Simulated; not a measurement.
# HfSi3B2: candidate structures, part 2 of 4

Which of 2 starting structures gives the lowest energy for HfSi3B2? Each is relaxed alike.

DFT PBE, scalar-relativistic, plane waves, PAW. Earlier steps stand in the parts before.

### Step 4. Relaxing cell and atoms (candidate A)

File input.yaml:

```yaml
crystal:
  lattice:
    - [5.0657347728, 0.0, 0.0]
    - [-2.5328673864, 4.3870550021, 0.0]
    - [0.0, 0.0, 3.1682587632]
  atoms:
    - { symbol: Hf, position: [0.0, 0.0, 0.0] }
    - { symbol: Si, position: [0.5, 0.0, 0.5] }
    - { symbol: Si, position: [0.5, 0.5, 0.5] }
    - { symbol: Si, position: [0.0, 0.5, 0.5] }
    - { symbol: B, position: [0.3333333333, 0.6666666667, 0.0] }
    - { symbol: B, position: [0.6666666667, 0.3333333333, 0.0] }
basis:
  ecutwfc: 420
kpoints:
  mp_grid: { grid: [12, 12, 12] }
hamiltonian:
  xc: pbe
scf:
  occupations: { method: gaussian, width: 0.1 }
output:
  forces: true
  stress: true
  eigenvalues: true
relax:
  adjacent_minimum: "off"
  f_tol: 0.01
  max_steps: 80
  cell: { stress_tol: 0.05 }
```

Command:

```
> dft run input.yaml --threads 1 --pin off --max-ram 2560MiB --backend cpu --events-out ev --progress --plain --runs-dir out
```

Standard output:

```text
Warning: RAYON_NUM_THREADS=1 ignored (pool sized by the plan → 1); use --threads N
Engine: dft, aarch64-unknown-linux-gnu
Pseudopotentials: kind: paw
Pseudopotential: Hf, paw, valence charge 26, recommended cutoff 420 eV (normal), Hf.paw
Pseudopotential: Si, paw, valence charge 4, recommended cutoff 420 eV (normal), Si.paw
Pseudopotential: B, paw, valence charge 3, recommended cutoff 420 eV (normal), B.paw
Functional definition: PBE
  parameter kappa = 0.804
  parameter beta = 0.06672455060314922
  exchange = pbe_x(kappa = kappa, mu = beta*pi^2/3)
  correlation = pbe_c(beta = beta)
Crystal: 6 atoms, lattice volume = 70.410 Å³
Basis set: ecut = 420 eV, 1361 PW (Γ), exchange–correlation on 72×72×48 points (8 copies of the dense FFT grid, shifted against one another)
Bands: 28, of which v1, the nominal top of the filled ones, is band 22 counted from 1 (21 counted from 0)
Symmetry: 24 space group operations
Space group: P6/mmm (ITA 191), of the structure as read, at distance tolerance 4.1e-5 Å
k-points: 133 of 1728
Non-local potential: Hf, projectors of the file, l = 0: 3, l = 1: 2, l = 2: 2, l = 3: 3
Non-local potential: Si, projectors of the file, l = 0: 2, l = 1: 2, l = 2: 2
Non-local potential: B, projectors of the file, l = 0: 2, l = 1: 2, l = 2: 1
PAW form: soft (Blöchl's): semilocal exchange-correlation on the pseudo side does not see the compensation charge
PAW one-centre angular grid: Hf, 590 points (default); XC on 64 Gauss nodes
PAW one-centre angular grid: Si, 110 points (default); XC on 64 Gauss nodes
PAW one-centre angular grid: B, 110 points (default); XC on 64 Gauss nodes
Initial density: superposition of atomic densities (neutral atoms: chi_scale 0, normalization atom), corrected by the library's trained network
Initial wavefunctions: pseudopotential atomic-orbital guess
Functional: x = pbe(κ = 0.804, μ = 0.2195149727645171), c = pbe(β = 0.06672455060314922)
SCF iter   1: F=—  HF=-17938.650545 eV  |F-HF|=—  |Δ(HF+E_count)|=         —  Δρ=8.40e-3  dr2=1.87e-1  ethr=1.77e-3  ⟨swp⟩=5.4  Hψ=15837  notcnv=0
preconditioner: auto → Kerker (q_TF=auto, 2.523 Å⁻¹)  [metal: Δε(μ)=0.009 eV  Ē_g=10.892 eV  σ=0.100 eV  W_gap=0.05  n_scr=26 (ndim 8)  ℏωp=26.6 eV  f_vac=0.000  D(μ)=3.35/eV (n_scr^D=32)]
SCF iter   2: F=—  HF=-17938.623717 eV  |F-HF|=—  |Δ(HF+E_count)|=   2.68e-2  Δρ=3.80e-3  dr2=3.15e-2  ethr=4.24e-4  ⟨swp⟩=1.1  Hψ=4802  notcnv=0  defer=3
SCF iter   3: F=—  HF=-17938.618330 eV  |F-HF|=—  |Δ(HF+E_count)|=   5.39e-3  Δρ=1.33e-3  dr2=2.55e-3  ethr=7.17e-5  ⟨swp⟩=2.0  Hψ=5780  notcnv=0  defer=7
SCF iter   4: F=—  HF=-17938.616872 eV  |F-HF|=—  |Δ(HF+E_count)|=   1.46e-3  Δρ=8.24e-4  dr2=5.48e-4  ethr=5.79e-6  ⟨swp⟩=2.0  Hψ=6491  notcnv=0  defer=7
SCF iter   5: F=—  HF=-17938.616717 eV  |F-HF|=—  |Δ(HF+E_count)|=   1.55e-4  Δρ=1.58e-4  dr2=3.10e-5  ethr=1.24e-6  ⟨swp⟩=2.0  Hψ=5413  notcnv=0  defer=7
SCF iter   6: F=—  HF=-17938.616679 eV  |F-HF|=—  |Δ(HF+E_count)|=   3.73e-5  Δρ=4.38e-5  dr2=2.40e-6  ethr=7.04e-8  ⟨swp⟩=2.0  Hψ=6604  notcnv=0  defer=101
SCF iter   7: F=—  HF=-17938.616679 eV  |F-HF|=—  |Δ(HF+E_count)|=   7.43e-8  Δρ=1.11e-5  dr2=1.61e-7  ethr=5.46e-9  ⟨swp⟩=2.0  Hψ=4335  notcnv=0  defer=109
SCF iter   8: F=-17938.616679 eV  HF=-17938.616679 eV  |F-HF|=2.28e-9  |Δ(HF+E_count)|=   9.44e-8  Δρ=1.83e-6  dr2=3.89e-9  ethr=2.27e-10  ⟨swp⟩=8.0  Hψ=15244  notcnv=0
SCF 1 converged in 8 iterations: F = -17938.616679 eV  dr2 = 3.89e-9
relax step   1: F+E_penalty+E_count = -17938.61667923 eV  Δ(F+E_penalty+E_count) = +0.000e0 eV  max|allowed force component| = 5.166e-17 eV/Å  Δτ_max = 0.0000 Å  P = +0.521 GPa  Ω = 70.410 Å³  (8 SCF iters, dr2 threshold 1.00e-7 eV, accepted)
Crystal: 6 atoms, lattice volume = 70.757 Å³
Basis set: ecut = 420 eV, 1385 PW (Γ), exchange–correlation on 72×72×48 points (8 copies of the dense FFT grid, shifted against one another)
Initial density: handed on by an earlier stage of this run
Initial wavefunctions: those handed on with the density
iter 1 solved again at ethr=3.24e-6 eV; its pass at ethr=3.10e-3 eV (dr2=1.43e-3 eV) is discarded
SCF iter   1: F=—  HF=-17938.626852 eV  |F-HF|=—  |Δ(HF+E_count)|=         —  Δρ=1.45e-3  dr2=1.54e-3  ethr=3.24e-6  ⟨swp⟩=2.1  Hψ=19414  notcnv=0
preconditioner: auto → Kerker (q_TF=auto, 2.521 Å⁻¹)  [metal: Δε(μ)=0.002 eV  Ē_g=10.822 eV  σ=0.100 eV  W_gap=0.01  n_scr=26 (ndim 8)  ℏωp=26.5 eV  f_vac=0.000  D(μ)=3.32/eV (n_scr^D=32)]
SCF iter   2: F=—  HF=-17938.626517 eV  |F-HF|=—  |Δ(HF+E_count)|=   3.35e-4  Δρ=8.49e-4  dr2=5.42e-4  ethr=3.24e-6  ⟨swp⟩=1.0  Hψ=3728  notcnv=0
SCF iter   3: F=—  HF=-17938.626305 eV  |F-HF|=—  |Δ(HF+E_count)|=   2.12e-4  Δρ=1.17e-4  dr2=1.23e-5  ethr=1.23e-6  ⟨swp⟩=2.9  Hψ=6604  notcnv=0
SCF iter   4: F=—  HF=-17938.626301 eV  |F-HF|=—  |Δ(HF+E_count)|=   3.71e-6  Δρ=7.08e-5  dr2=3.68e-6  ethr=2.79e-8  ⟨swp⟩=2.0  Hψ=6623  notcnv=0
SCF iter   5: F=-17938.626298 eV  HF=-17938.626298 eV  |F-HF|=4.56e-8  |Δ(HF+E_count)|=   3.15e-6  Δρ=2.80e-5  dr2=3.09e-7  ethr=1.36e-9  ⟨swp⟩=3.3  Hψ=16603  notcnv=0
SCF 2 converged in 5 iterations: F = -17938.626298 eV  dr2 = 3.09e-7
relax step   2: F+E_penalty+E_count = -17938.62629800 eV  Δ(F+E_penalty+E_count) = -9.619e-3 eV  max|allowed force component| = 1.850e-17 eV/Å  Δτ_max = 0.0000 Å  P = +0.358 GPa  Ω = 70.757 Å³  energy of the carried Pulay correction = -2.051e-4 eV  (5 SCF iters, dr2 threshold 6.00e-7 eV, accepted)
Crystal: 6 atoms, lattice volume = 70.888 Å³
iter 1 solved again at ethr=5.47e-8 eV; its pass at ethr=3.10e-3 eV (dr2=2.41e-5 eV) is discarded
SCF iter   1: F=—  HF=-17938.626474 eV  |F-HF|=—  |Δ(HF+E_count)|=         —  Δρ=1.61e-4  dr2=2.30e-5  ethr=5.47e-8  ⟨swp⟩=2.1  Hψ=18837  notcnv=0
preconditioner: auto → Kerker (q_TF=auto, 2.520 Å⁻¹)  [metal: Δε(μ)=0.001 eV  Ē_g=10.812 eV  σ=0.100 eV  W_gap=0.01  n_scr=26 (ndim 8)  ℏωp=26.5 eV  f_vac=0.000  D(μ)=3.32/eV (n_scr^D=32)]
SCF iter   2: F=—  HF=-17938.626440 eV  |F-HF|=—  |Δ(HF+E_count)|=   3.39e-5  Δρ=8.97e-5  dr2=6.87e-6  ethr=5.23e-8  ⟨swp⟩=1.2  Hψ=3902  notcnv=0
SCF iter   3: F=—  HF=-17938.626438 eV  |F-HF|=—  |Δ(HF+E_count)|=   2.02e-6  Δρ=2.24e-5  dr2=4.25e-7  ethr=9.73e-10  ⟨swp⟩=3.8  Hψ=16671  notcnv=0
SCF iter   4: F=-17938.626437 eV  HF=-17938.626437 eV  |F-HF|=6.03e-8  |Δ(HF+E_count)|=   4.93e-7  Δρ=1.14e-5  dr2=9.45e-8  ethr=9.66e-10  ⟨swp⟩=4.4  Hψ=13812  notcnv=0
SCF 3 converged in 4 iterations: F = -17938.626437 eV  dr2 = 9.45e-8
relax step   3: F+E_penalty+E_count = -17938.62643705 eV  Δ(F+E_penalty+E_count) = -1.390e-4 eV  max|allowed force component| = 6.476e-17 eV/Å  Δτ_max = 0.0000 Å  P = +0.131 GPa  Ω = 70.888 Å³  energy of the carried Pulay correction = -2.821e-4 eV  (4 SCF iters, dr2 threshold 4.28e-7 eV, accepted)
Crystal: 6 atoms, lattice volume = 70.949 Å³
iter 1 solved again at ethr=2.38e-8 eV; its pass at ethr=3.10e-3 eV (dr2=1.05e-5 eV) is discarded
SCF iter   1: F=—  HF=-17938.626460 eV  |F-HF|=—  |Δ(HF+E_count)|=         —  Δρ=1.02e-4  dr2=1.05e-5  ethr=2.38e-8  ⟨swp⟩=2.0  Hψ=18575  notcnv=0
preconditioner: auto → Kerker (q_TF=auto, 2.519 Å⁻¹)  [metal: Δε(μ)=0.000 eV  Ē_g=10.809 eV  σ=0.100 eV  W_gap=0.00  n_scr=26 (ndim 8)  ℏωp=26.5 eV  f_vac=0.000  D(μ)=3.33/eV (n_scr^D=32)]
SCF iter   2: F=—  HF=-17938.626429 eV  |F-HF|=—  |Δ(HF+E_count)|=   3.10e-5  Δρ=5.02e-5  dr2=2.42e-6  ethr=2.38e-8  ⟨swp⟩=2.0  Hψ=4729  notcnv=0
SCF iter   3: F=-17938.626428 eV  HF=-17938.626428 eV  |F-HF|=6.40e-8  |Δ(HF+E_count)|=   8.50e-7  Δρ=7.73e-6  dr2=4.16e-8  ethr=1.92e-10  ⟨swp⟩=3.2  Hψ=16109  notcnv=0
SCF 4 converged in 3 iterations: F = -17938.626428 eV  dr2 = 4.16e-8
relax step   4: F+E_penalty+E_count = -17938.62642766 eV  Δ(F+E_penalty+E_count) = +9.392e-6 eV  max|allowed force component| = 5.474e-17 eV/Å  Δτ_max = 0.0000 Å  P = +0.000 GPa  Ω = 70.949 Å³  energy of the carried Pulay correction = -3.177e-4 eV  (3 SCF iters, dr2 threshold 8.46e-8 eV, accepted)
Initial wavefunctions: pseudopotential atomic-orbital guess (no wavefunctions were taken with the density)
iter 1 solved again at ethr=1.49e-7 eV; its pass at ethr=3.10e-3 eV (dr2=6.56e-5 eV) is discarded
SCF iter   1: F=—  HF=-17938.626823 eV  |F-HF|=—  |Δ(HF+E_count)|=         —  Δρ=2.50e-5  dr2=7.79e-8  ethr=1.49e-7  ⟨swp⟩=3.0  Hψ=25685  notcnv=0
preconditioner: auto → Kerker (q_TF=auto, 2.519 Å⁻¹)  [metal: Δε(μ)=0.003 eV  Ē_g=10.808 eV  σ=0.100 eV  W_gap=0.02  n_scr=26 (ndim 8)  ℏωp=26.5 eV  f_vac=0.000  D(μ)=3.33/eV (n_scr^D=32)]
SCF iter   2: F=—  HF=-17938.626796 eV  |F-HF|=—  |Δ(HF+E_count)|=   2.69e-5  Δρ=1.39e-5  dr2=2.94e-8  ethr=1.77e-10  ⟨swp⟩=2.0  Hψ=6333  notcnv=0
SCF iter   3: F=—  HF=-17938.626796 eV  |F-HF|=—  |Δ(HF+E_count)|=   8.82e-8  Δρ=1.39e-6  dr2=1.19e-9  ethr=6.68e-11  ⟨swp⟩=2.0  Hψ=6077  notcnv=0
SCF iter   4: F=—  HF=-17938.626796 eV  |F-HF|=—  |Δ(HF+E_count)|=   1.49e-9  Δρ=7.92e-7  dr2=3.16e-10  ethr=2.69e-12  ⟨swp⟩=2.2  Hψ=6711  notcnv=0
SCF iter   5: F=-17938.626796 eV  HF=-17938.626796 eV  |F-HF|=2.91e-11  |Δ(HF+E_count)|=  1.46e-11  Δρ=3.62e-7  dr2=5.55e-11  ethr=1.00e-12  ⟨swp⟩=2.9  Hψ=14820  notcnv=0
SCF 5 converged in 5 iterations: F = -17938.626796 eV  dr2 = 5.55e-11
relax step   5: F+E_penalty+E_count = -17938.62679640 eV  Δ(F+E_penalty+E_count) = -3.687e-4 eV  max|allowed force component| = 5.744e-17 eV/Å  Δτ_max = 0.0000 Å  P = +0.004 GPa  Ω = 70.949 Å³  stress off target by 1.02e-2 GPa  SCF on the basis re-selected at this cell (its energy is not comparable with the rows above)  (5 SCF iters)
basis re-selected at this cell: Δ(F+E_penalty+E_count) = -3.687e-4 eV, ΔP = +0.004 GPa vs the last step (what re-selecting the basis moved, of the pressure what is left beyond the Pulay correction that the steps carried, after the strain that the cell walked since its last selection, with what the two solves' SCF thresholds leave and, on support functions, any second-order correction that the steps lacked; it is no measure of the basis error at this ecutwfc). This SCF's stress stands 1.02e-2 GPa from its target on what of the cell is left free (relax.cell.stress_tol is 5.00e-2 GPa) and its largest allowed force component is 5.74e-17 eV/Å (relax.f_tol is 1.00e-2 eV/Å): within both
SCF converged after 5 iterations
Free energy (F): -17938.626796 eV
Harris-Foulkes:  -17938.626796 eV  (|F-HF|=2.91e-11)
Internal energy: -17938.610170 eV  (E = F + TS)
E sigma→0 (E₀):  -17938.618483 eV
Entropy (-TS):   -0.016626 eV (-2.771 meV/atom)
Fermi energy:    15.400173 eV
--- Per-component energies (eV) ---
  E_band       = 62.670324
  E_kinetic    = 653.866438
  E_local      = -6760.930918  (includes V_loc(G=0)·N_el)
  E_nonlocal   = -1148.001312
  E_hartree    = 3197.023754
  E_xc         = -535.540596
  E_vxc        = -490.724440  (∫ρ·V_xc dr)
  E_paw        = -8620.724061  (= ΣΔE_a)
  E_vpaw       = 1414.413145  (= ΣTr[D̂ρ^β])
  E_aug_tail   = 0.000011  (compensation charges beyond the density's cutoff)
  E_ewald      = -4724.303486
  E_smearing   = -0.016626  (= −TS)
  E_closure    = -0.000000  (closes the sum)
  Σ components = -17938.626796   (vs F -17938.626796, Δ=0.00e0)
--- Forces (eV/Å), atoms counted from 1 ---
  atom   1  Hf     0.00000000     0.00000000     0.00000000
  atom   2  Si     0.00000000     0.00000000     0.00000000
  atom   3  Si     0.00000000    -0.00000000     0.00000000
  atom   4  Si     0.00000000     0.00000000     0.00000000
  atom   5  B      0.00000000    -0.00000000     0.00000000
  atom   6  B      0.00000000     0.00000000     0.00000000
  max |Σ_I F_I| component: 1.85e-17 eV/Å
--- Stress (GPa, compression-positive) ---
        0.010157       0.000000      -0.000000
        0.000000       0.010157      -0.000000
       -0.000000      -0.000000      -0.007517
  P = ⅓ Tr σ = 0.0043 GPa (0.043 kbar)
--- Band table (eV; the first three rows and the last of 133) ---
  k-point 0: bands = ["-47.0329", "-15.8047", "-15.8047", "-15.3178", "0.1112", "2.9286", "2.9436", "2.9964", "2.9964", "3.0116", "3.0116", "3.0627", "5.1182", "6.3973", "6.3973", "9.7776", "9.7776", "11.7131", "11.7470", "14.7388", "15.5368", "17.6347", "17.6347", "18.3264", "18.4297", "18.4297", "18.8803", "18.8803"]
  k-point 1: bands = ["-47.0314", "-15.8010", "-15.8010", "-15.3499", "0.2079", "2.9297", "2.9437", "2.9952", "2.9952", "3.0137", "3.0137", "3.0591", "5.1916", "6.4972", "6.4972", "9.8184", "9.8184", "10.7445", "12.1623", "14.2365", "16.2030", "17.0350", "17.0350", "18.0579", "18.0579", "18.5203", "18.5203", "18.6630"]
  k-point 2: bands = ["-47.0274", "-15.7910", "-15.7910", "-15.4367", "0.4953", "2.9324", "2.9440", "2.9919", "2.9919", "3.0197", "3.0197", "3.0497", "5.4098", "6.7957", "6.7957", "9.2497", "9.9334", "9.9334", "12.7725", "13.1277", "16.1281", "16.1281", "16.2152", "16.2152", "17.2009", "18.6167", "18.6167", "19.8483"]
  k-point 132: bands = ["-47.0107", "-15.7778", "-15.7528", "-15.7528", "2.9422", "2.9453", "2.9749", "2.9749", "3.0152", "3.0429", "3.0429", "4.2263", "4.2263", "5.9683", "5.9683", "8.7056", "8.7935", "11.6556", "11.6556", "13.0856", "13.0856", "16.1273", "16.5991", "16.6842", "17.5010", "17.5010", "18.0685", "18.0685"]
--- Relaxed structure (4 steps of the walk, 4 accepted, 1 SCFs on fresh bases) ---
  F+E_penalty+E_count = -17938.62679640 eV   max|allowed force component| = 5.744e-17 eV/Å   (the final SCF, on the basis selected at the relaxed cell)
  cell:  # Å, volume = 70.9486 Å³
    - [5.105855252131804, 0.0, 1.2994719184728022e-33]
    - [-2.552927626065902, 4.4218003563923425, -2.0640614082048244e-34]
    - [8.127277636662125e-34, 3.2016548265638673e-34, 3.142505853485627]
  atoms:
    - { symbol: Hf, position: [-7.516087538495513e-36, 8.883902352572927e-37, 8.014079617700279e-36] }
    - { symbol: Si, position: [0.49999999999999994, 1.4650102780342234e-35, 0.5] }
    - { symbol: Si, position: [0.49999999999999994, 0.49999999999999994, 0.5] }
    - { symbol: Si, position: [-9.768935290973972e-35, 0.49999999999999994, 0.5] }
    - { symbol: B, position: [0.33333333333333315, 0.6666666666666665, -1.8739094809783104e-35] }
    - { symbol: B, position: [0.6666666666666667, 0.3333333333333332, -1.0091803963029425e-36] }
```

Run time: 81 s. Hardware: 1 thread of Arm Neoverse V2, shared host; peak memory 0.5 GiB.

Step by step:

| step | E - E(step 1) (eV/cell) | largest force component (eV/Å) | pressure (GPa) | volume (Å³) |
| --- | --- | --- | --- | --- |
| 1 | 0.0000 | 0.0000 | 0.52 | 70.41 |
| 2 | -0.0096 | 0.0000 | 0.36 | 70.76 |
| 3 | -0.0098 | 0.0000 | 0.13 | 70.89 |
| 4 | -0.0097 | 0.0000 | 0.00 | 70.95 |
| 5 | -0.0101 | 0.0000 | 0.00 | 70.95 |

Step 1 is the start. Step 5 repeats the geometry before it on a plane-wave basis chosen anew for that cell, so its energy need not be comparable with the rows above.

|  | before | after | change |
| --- | --- | --- | --- |
| a (Å) | 5.066 | 5.106 | +0.8 % |
| b (Å) | 5.066 | 5.106 | +0.8 % |
| c (Å) | 3.168 | 3.143 | -0.8 % |
| volume (Å³/atom) | 11.74 | 11.82 | +0.8 % |
| shortest distance (Å) | 2.156 | 2.154 | -0.1 % |
| space group (0.01 Å) | P6/mmm | P6/mmm | same |

Forces and stress were held to the start's 24 operations: a distortion of lower symmetry was not tested.

### Step 5. Candidate B: ZrCo3B2 type (P6/mmm, No. 191)

It takes space group P6/mmm (No. 191, hexagonal). Conventional cell: a = 5.194 Å, b = 5.194 Å, c = 3.250 Å, α = 90.00°, β = 90.00°, γ = 120.00°. Hf (site symmetry 6/mmm) has 6 B at 3.00 Å and 12 Si at 3.06 Å and 2 Hf at 3.25 Å in its first shell of neighbours. Si (site symmetry mmm) has 4 B at 2.21 Å and 4 Si at 2.60 Å and 4 Hf at 3.06 Å in its first shell of neighbours. Around B (site symmetry -6m2) lie 6 Si at 2.21 Å and 3 B at 3.00 Å and 3 Hf at 3.00 Å.

```
Hf Si B
1.0
     5.19405    0.00000    0.00000
    -2.59702    4.49818    0.00000
     0.00000    0.00000    3.25015
Hf Si B
1 3 2
Direct
  0.00000 0.00000 0.00000
  0.50000 0.00000 0.50000
  0.50000 0.50000 0.50000
  0.00000 0.50000 0.50000
  0.33333 0.66667 0.00000
  0.66667 0.33333 0.00000
```

### Step 6. Probe: one point at the start (candidate B)

File input.yaml:

```yaml
crystal:
  lattice:
    - [5.1940462537, 0.0, 0.0]
    - [-2.5970231269, 4.4981760041, 0.0]
    - [0.0, 0.0, 3.2501511239]
  atoms:
    - { symbol: Hf, position: [0.0, 0.0, 0.0] }
    - { symbol: Si, position: [0.5, 0.0, 0.5] }
    - { symbol: Si, position: [0.5, 0.5, 0.5] }
    - { symbol: Si, position: [0.0, 0.5, 0.5] }
    - { symbol: B, position: [0.3333333333, 0.6666666667, 0.0] }
    - { symbol: B, position: [0.6666666667, 0.3333333333, 0.0] }
basis:
  ecutwfc: 420
kpoints:
  mp_grid: { grid: [6, 6, 6] }
hamiltonian:
  xc: pbe
scf:
  occupations: { method: gaussian, width: 0.1 }
  lower_state_search: "off"
output:
  forces: true
  stress: true
  eigenvalues: true
```

Command:

```
> dft run input.yaml --threads 1 --pin off --max-ram 2560MiB --backend cpu --events-out ev --progress --plain --runs-dir out
```

Standard output (excerpt; [...] marks lines left out):

```text
Warning: RAYON_NUM_THREADS=1 ignored (pool sized by the plan → 1); use --threads N
[...]
[... 5 set-up lines as earlier in the session ...]
[...]
Crystal: 6 atoms, lattice volume = 75.936 Å³
[...]
  atom   3  Si     0.00000000     0.00000000     0.00000000
  atom   4  Si    -0.00000000    -0.00000000     0.00000000
  atom   5  B     -0.00000000     0.00000000     0.00000000
  atom   6  B      0.00000000    -0.00000000     0.00000000
[...]
--- Stress (GPa, compression-positive) ---
       -7.643100       0.000000       0.000000
       -0.000000      -7.643100       0.000000
        0.000000       0.000000     -11.841342
  P = ⅓ Tr σ = -9.0425 GPa (-90.425 kbar)
--- Band table (eV; the first three rows and the last of 28) ---
[... band rows left out ...]
[...]
```

Wall time 4.1 s (1 thread of Arm Neoverse V2, shared host); peak memory 0.36 GiB.

The probe gives pressure -9.0 GPa, largest force 0.00 eV/Å, gap on this mesh none (metal). Stress or forces are large, so a loose relaxation on a coarse mesh comes first.

[end of part 2 of 4]
